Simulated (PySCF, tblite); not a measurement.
# C2H9BGeO2: geometry, infrared bands and NMR shifts

Wanted: the infrared bands and NMR shifts of C2H9BGeO2 (`CO[BH][GeH2][O]C`), by calculation.

Programs: tblite 0.8.0 and PySCF 2.14.0, with density-fitted response routines of our own. Each step states its level of theory. These are calculated values for one molecule in the gas phase, unless marked as measured. Atoms count from 0, in the outputs and in this text.

## Step 1: Starting geometry

15 atoms, charge 0, multiplicity 1; geometry from: force field or distance geometry start.

Bonds of the start (Å): C0–O1 1.40, O1–B2 1.47, B2–Ge3 2.01, Ge3–O4 1.82, O4–C5 1.40, C0–H6 1.11, C0–H7 1.11, C0–H8 1.12, B2–H9 1.19, Ge3–H10 1.54, Ge3–H11 1.54, C5–H12 1.11, C5–H13 1.12, C5–H14 1.11.

## Step 2: Optimising the geometry with GFN2-xTB

Job settings and geometry (Å):

```
{"job": {"kind": "relax", "xc": "GFN2-xTB", "basis": "xTB"}, "charge": 0, "multiplicity": 1}
C     -2.614700    -0.339400     0.331900
O     -1.864300     0.600800     1.049300
B     -1.060800     1.391800     0.111200
Ge     0.795600     0.822900    -0.407000
O      1.187500    -0.724900     0.457900
C      2.469000    -1.115500     0.043100
H     -1.975500    -1.047500    -0.231600
H     -3.214600    -0.929400     1.055900
H     -3.338500     0.163200    -0.352600
H     -1.519500     2.394000    -0.332700
H      0.857200     0.598300    -1.934100
H      1.801000     1.913800     0.019400
H      2.727700    -2.060700     0.571900
H      3.239700    -0.357700     0.333100
H      2.505500    -1.301600    -1.047200
```

Command:

```bash
$ OMP_NUM_THREADS=1 python probes_run.py task.json out
```

The driver reads the jobs from task.json and runs them one after another.

Standard output:

```text
step      E/eV     max force
  0    -548.25447    2.548
  1    -548.46756    1.317
  2    -548.57271    1.458
  3    -548.61612    0.592
  4    -548.66420    0.497
  5    -548.69082    0.532
  6    -548.73506    0.469
  7    -548.75541    0.425
  8    -548.78007    0.407
  9    -548.79967    0.475
 10    -548.81887    0.401
 11    -548.83644    0.373
 12    -548.86182    0.456
 13    -548.90905    0.708
 14    -548.95987    1.032
 15    -549.01558    0.748
 16    -549.12612    0.791
 17    -549.19154    0.790
 18    -549.26751    1.243
 19    -549.35291    1.353
 20    -549.42068    0.786
 21    -549.48119    0.512
 22    -549.51294    0.326
 23    -549.53944    0.322
 24    -549.55523    0.334
 25    -549.57271    0.294
 26    -549.58287    0.228
 27    -549.59265    0.253
 28    -549.60320    0.295
 29    -549.61693    0.406
 30    -549.63033    0.381
 31    -549.64081    0.226
 32    -549.64872    0.189
 33    -549.65468    0.172
 34    -549.65908    0.159
 35    -549.66239    0.121
 36    -549.66521    0.137
 37    -549.66829    0.135
 38    -549.67199    0.161
 39    -549.67617    0.182
 40    -549.68040    0.159
 41    -549.68423    0.169
 42    -549.68748    0.168
 43    -549.69040    0.153
 44    -549.69355    0.156
 45    -549.69762    0.161
 46    -549.70275    0.176
 47    -549.70800    0.171
 48    -549.71212    0.129
 49    -549.71470    0.133
 50    -549.71658    0.105
 51    -549.71833    0.116
 52    -549.71971    0.082
 53    -549.72059    0.098
 54    -549.72137    0.097
 55    -549.72252    0.090
 56    -549.72427    0.098
 57    -549.72651    0.122
 58    -549.72892    0.132
 59    -549.73149    0.165
 60    -549.73444    0.174
 61    -549.73754    0.148
 62    -549.74007    0.119
 63    -549.74175    0.101
 64    -549.74298    0.100
 65    -549.74419    0.095
 66    -549.74542    0.078
 67    -549.74638    0.055
 68    -549.74691    0.050
 69    -549.74719    0.043
 70    -549.74738    0.034
 71    -549.74750    0.023
 72    -549.74755    0.016
 73    -549.74757    0.012
 74    -549.74759    0.012
 75    -549.74762    0.017
 76    -549.74765    0.024
 77    -549.74771    0.025
 78    -549.74778    0.022
 79    -549.74786    0.027
 80    -549.74795    0.023
 81    -549.74803    0.027
 82    -549.74808    0.019
 83    -549.74810    0.010
 84    -549.74812    0.010
```

Step by step: (not every step is listed)

```csv
step,energy from step 0 (eV),largest force (eV/Å)
0,0.0000,2.5476
1,-0.2131,1.3174
2,-0.3182,1.4584
3,-0.3617,0.5921
4,-0.4097,0.4975
5,-0.4364,0.5315
6,-0.4806,0.4688
7,-0.5009,0.4247
8,-0.5256,0.4070
15,-0.7611,0.7484
22,-1.2585,0.3256
29,-1.3625,0.4064
36,-1.4107,0.1375
43,-1.4359,0.1531
50,-1.4621,0.1049
57,-1.4720,0.1217
64,-1.4885,0.1004
71,-1.4930,0.0231
78,-1.4933,0.0224
79,-1.4934,0.0266
80,-1.4935,0.0235
81,-1.4936,0.0267
82,-1.4936,0.0194
83,-1.4936,0.0099
84,-1.4937,0.0102
```

Distances of close pairs at the start and the end, largest changes first:

```csv
bond,before (Å),after (Å),change (Å)
O1–B2,1.467,1.305,-0.162
B2–Ge3,2.010,2.059,+0.050
C5–H13,1.119,1.093,-0.026
C0–H8,1.116,1.092,-0.024
C5–H12,1.114,1.092,-0.022
C0–H7,1.110,1.092,-0.019
Ge3–H11,1.544,1.527,-0.016
C0–H6,1.108,1.092,-0.016
```

The next job starts from the end point, and lists it.

## Step 3: Harmonic vibrations with GFN2-xTB

Job settings and geometry (Å):

```
{"job": {"kind": "ir", "xc": "GFN2-xTB", "basis": "xTB"}, "charge": 0, "multiplicity": 1}
C     -2.341766    -0.480216     0.261183
O     -2.227632     0.911207     0.450236
B     -1.183886     1.652869     0.197762
Ge     0.619831     1.004712    -0.555348
O      0.983560    -0.585538     0.217172
C      2.238614    -1.208687     0.101691
H     -1.388724    -0.923934    -0.035305
H     -2.678344    -0.925599     1.199147
H     -3.094959    -0.661534    -0.508822
H     -1.321000     2.794815     0.428722
H      0.817667     0.740065    -2.054321
H      1.863722     1.843601    -0.269739
H      2.214065    -2.111118     0.715913
H      3.042578    -0.557231     0.454820
H      2.451859    -1.485420    -0.934402
```

Standard output:

```text
mode    cm-1     km/mol
  1     -16.7      1.84
  2      81.3      0.55
  3      91.3      2.72
  4     112.4      1.06
  5     113.3      0.85
  6     171.8      4.00
  7     226.4      8.71
  8     294.8     27.05
  9     379.2     12.35
 10     390.2     23.91
 11     455.5    143.43
 12     576.1     83.22
 13     621.2     28.35
 14     703.6    121.44
 15     726.3     75.15
 16     889.4    376.36
 17     934.7     14.75
 18    1053.4    175.79
 19    1090.5     70.44
 20    1130.4      0.14
 21    1135.8      4.12
 22    1143.2     20.09
 23    1145.8      3.46
 24    1366.6    114.01
 25    1416.2      7.70
 26    1427.0    103.69
 27    1446.7      6.39
 28    1463.6     26.63
 29    1481.0      4.46
 30    1492.7      0.95
 31    1763.6    489.54
 32    1835.7    680.10
 33    2609.1    153.70
 34    2923.8     49.98
 35    2939.0     43.43
 36    2966.6     47.34
 37    2971.4     13.29
 38    2975.4     17.00
 39    2988.8     15.67
```

Which atoms move in the most intense modes:

```csv
cm⁻¹,km/mol,atoms
456,143.4,"O4 59 %, Ge3 21 %"
704,121.4,"H11 42 %, H9 25 %, B2 12 %, H10 11 %"
889,376.4,"H11 49 %, H10 46 %"
1053,175.8,"O4 47 %, C5 46 %"
1367,114.0,"B2 26 %, O1 21 %, H6 16 %, C0 13 %"
1764,489.5,"H10 85 %, H11 14 %"
1836,680.1,"H11 85 %, H10 13 %"
2609,153.7,H9 92 %
```

## Step 4: Nuclear shieldings: PBE0/pcSseg-1

Settings changed since step 3:

```diff
@@ -1,2 +1,2 @@
-{"job": {"kind": "ir", "xc": "GFN2-xTB", "basis": "xTB"}, "charge": 0, "multiplicity": 1}
+{"job": {"kind": "nmr", "xc": "PBE0", "basis": "pcSseg-1"}, "charge": 0, "multiplicity": 1}
 C     -2.341766    -0.480216     0.261183
```

Level: GIAO PBE0/pcSseg-1 NMR shielding, non-relativistic, gas phase.

Standard output:

```text
coarse grid: 55568 points
cycle   1  E = -2332.9713345680  dE = -9.785e-02  |g| = 1.189e+00  |ddm| = 3.343e+00
cycle   2  E = -2332.5773633368  dE =  3.940e-01  |g| = 1.836e+00  |ddm| = 2.054e+00
cycle   3  E = -2333.1256719937  dE = -5.483e-01  |g| = 2.902e-01  |ddm| = 1.636e+00
cycle   4  E = -2333.1399780379  dE = -1.431e-02  |g| = 7.982e-02  |ddm| = 2.271e-01
cycle   5  E = -2333.1405789714  dE = -6.009e-04  |g| = 1.707e-02  |ddm| = 5.988e-02
cycle   6  E = -2333.1406182446  dE = -3.927e-05  |g| = 8.719e-03  |ddm| = 1.698e-02
cycle   7  E = -2333.1406310368  dE = -1.279e-05  |g| = 1.155e-03  |ddm| = 5.806e-03
cycle   8  E = -2333.1406312708  dE = -2.340e-07  |g| = 3.824e-04  |ddm| = 1.359e-03
final grid: 117432 points
cycle   9  E = -2333.1405982877  dE = -2.411e-08  |g| = 4.708e-04  |ddm| = 1.321e-03
cycle  10  E = -2333.1405982593  dE =  2.835e-08  |g| = 6.073e-04  |ddm| = 8.910e-04
cycle  11  E = -2333.1405983387  dE = -7.934e-08  |g| = 8.748e-05  |ddm| = 5.003e-04
cycle  12  E = -2333.1405983401  dE = -1.442e-09  |g| = 4.950e-06  |ddm| = 5.454e-05
cycle  13  E = -2333.1405983401  dE = -9.095e-13  |g| = 2.797e-06  |ddm| = 6.729e-06
converged SCF energy = -2333.1405983401

GIAO shielding tensors (ppm)
atom      isotropic    diamagn.    paramagn.     s11        s22        s33       span
  0 C      121.561     249.793    -128.232     86.751     98.499    179.432     92.681
  1 O       88.670     387.995    -299.325   -187.868     82.657    371.220    559.088
  2 B       49.331     192.429    -143.098      6.615     44.699     96.679     90.064
  3 Ge    1413.236    2759.531   -1346.295   1208.234   1315.322   1716.153    507.920
  4 O      355.628     404.014     -48.385    314.441    352.570    399.874     85.432
  5 C      126.729     241.358    -114.629     95.966     99.108    185.112     89.146
  6 H       26.693      32.811      -6.118     21.863     27.504     30.712      8.848
  7 H       27.198      29.430      -2.233     24.213     25.564     31.816      7.602
  8 H       27.351      28.930      -1.579     24.382     25.477     32.195      7.813
  9 H       25.909      28.702      -2.793     23.744     24.659     29.324      5.580
 10 H       26.457      30.387      -3.930     20.695     22.509     36.168     15.473
 11 H       26.679      30.323      -3.644     20.567     22.777     36.692     16.125
 12 H       27.649      28.735      -1.086     23.050     25.127     34.771     11.721
 13 H       28.281      28.749      -0.468     24.281     25.505     35.056     10.776
 14 H       28.178      28.982      -0.804     24.221     25.290     35.024     10.803
```

Wall time 45 s (1 thread of Arm Neoverse N1, shared host); peak memory 0.83 GiB.

Shifts follow as δ = σ(reference) − σ, with reference shieldings (ppm) from runs at the same level and on the same kind of geometry: ¹H TMS 31.72, ¹³C TMS 186.9, ¹⁷O H2O 336.1, ¹¹B BF3·OEt2 100.1, ⁷³Ge GeMe4 1331. The references are single molecules in the gas phase, so shifts against H2O, NH3, PH3, H3PO4 or CFCl3 are not on the usual liquid scales and can be off by tens of ppm. Atoms listed in one row are averaged.

```csv
atoms,environment,σ (ppm),δ (ppm)
C0,methyl carbon bonded to O,121.6,65.4
C5,methyl carbon bonded to O,126.7,60.2
H9,"hydrogen on a boron bonded to Ge, O",25.91,5.81
"H10, H11","hydrogen on a germanium bonded to B, O",26.57,5.15
"H6, H7, H8",hydrogen on a methyl carbon bonded to O,27.08,4.64
"H12, H13, H14",hydrogen on a methyl carbon bonded to O,28.04,3.68
O1,"oxygen bonded to C, B",88.7,247.4
O4,"oxygen bonded to C, Ge",355.6,-19.5
B2,"boron bonded to Ge, O, H",49.3,50.7
Ge3,"germanium bonded to B, O, 2 H",1413,-82
```

The run also stored atomic charges by several schemes (e):

```csv
atoms,Mulliken,IAO,Hirshfeld,ESP fit
C0,-0.05,-0.21,-0.02,-0.10
O1,-0.44,-0.31,-0.14,-0.33
B2,0.27,0.04,0.12,0.41
Ge3,0.32,0.64,0.32,0.26
O4,-0.74,-0.63,-0.26,-0.32
C5,0.00,-0.19,-0.05,-0.22
```

Mayer bond orders: C0–O1 0.86, O1–B2 1.36, B2–Ge3 0.91, Ge3–O4 0.75, O4–C5 0.93.

## Step 5: Summary of results

```
                                                              quantity                       value
                             strongest single infrared mode (GFN2-xTB)       1836 cm⁻¹, 680 km/mol
                                          zero-point energy (GFN2-xTB)               68.0 kcal/mol
                                ¹³C shifts against TMS (PBE0/pcSseg-1)              65.4, 60.2 ppm
¹H shifts against TMS (PBE0/pcSseg-1, means over atoms taken as alike)  5.81, 5.15, 4.64, 3.68 ppm
                                ¹⁷O shifts against H2O (PBE0/pcSseg-1)            247.4, -19.5 ppm
                           ¹¹B shifts against BF3·OEt2 (PBE0/pcSseg-1)                    50.7 ppm
                             ⁷³Ge shifts against GeMe4 (PBE0/pcSseg-1)                     -82 ppm
```

Over 84 steps the energy fell by 1.494 eV; of the close pairs, O1–B2 changed most, 1.467 to 1.305 Å. The lowest mode is slightly imaginary (17i cm⁻¹), a soft motion within the noise of the Hessian, so the minimum is not strictly shown. The strongest single mode, at 1836 cm⁻¹, moves mainly H11. GFN2-xTB is a fitted tight-binding method: band positions and strengths are rough. Its intensities can rank the bands wrongly. At PBE0/pcSseg-1: The widest tensor belongs to O1: span 559 ppm, with a paramagnetic part of -299 ppm. Spin-orbit coupling is left out, which matters for shieldings and couplings at and beside the heavy atoms.
